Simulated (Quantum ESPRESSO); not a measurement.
Crystal: Mo.

```
Mo
1.0
    -1.50000    1.50000    1.50000
     1.50000   -1.50000    1.50000
     1.50000    1.50000   -1.50000
Mo
1
Direct
  0.00000 0.00000 0.00000
```

The cell was built by a generator and needn't be a form met in nature.

Base run:

| Item | Value |
| --- | --- |
| Program | Quantum ESPRESSO 7.5 |
| Functional | LDA |
| Potentials or basis | GBRV 1.5 LDA |
| Cutoff | 612 eV |
| Density cutoff | 4898 eV |
| k mesh | 18 × 18 × 18 |
| Occupations | methfessel-paxton, width 0.1 eV |
| Spin | no spin polarisation |

Its results: band gap on the k mesh none (metal or under the smearing width); pressure 39.8 GPa.

The run is repeated on the same cell with these changes: functional from LDA to PBEsol; potentials or basis from GBRV 1.5 LDA to GBRV 1.5 PBEsol. What comes out?

Band gap on the k mesh none (metal or under the smearing width); pressure 45.4 GPa.

Caveats: the pressure on the cell as given is tens of GPa.

Not every run made on this cell is shown here.

Wall-clock times: LDA single point, 11 s; PBEsol single point, 11 s. They ran on one thread of Intel Xeon 6975P-C (Granite Rapids). Launch command: `OMP_NUM_THREADS=1 pw.x -in pw.in > pw.out`. This isn't a like-for-like benchmark. The hosts were shared with other jobs, which can slow a run.
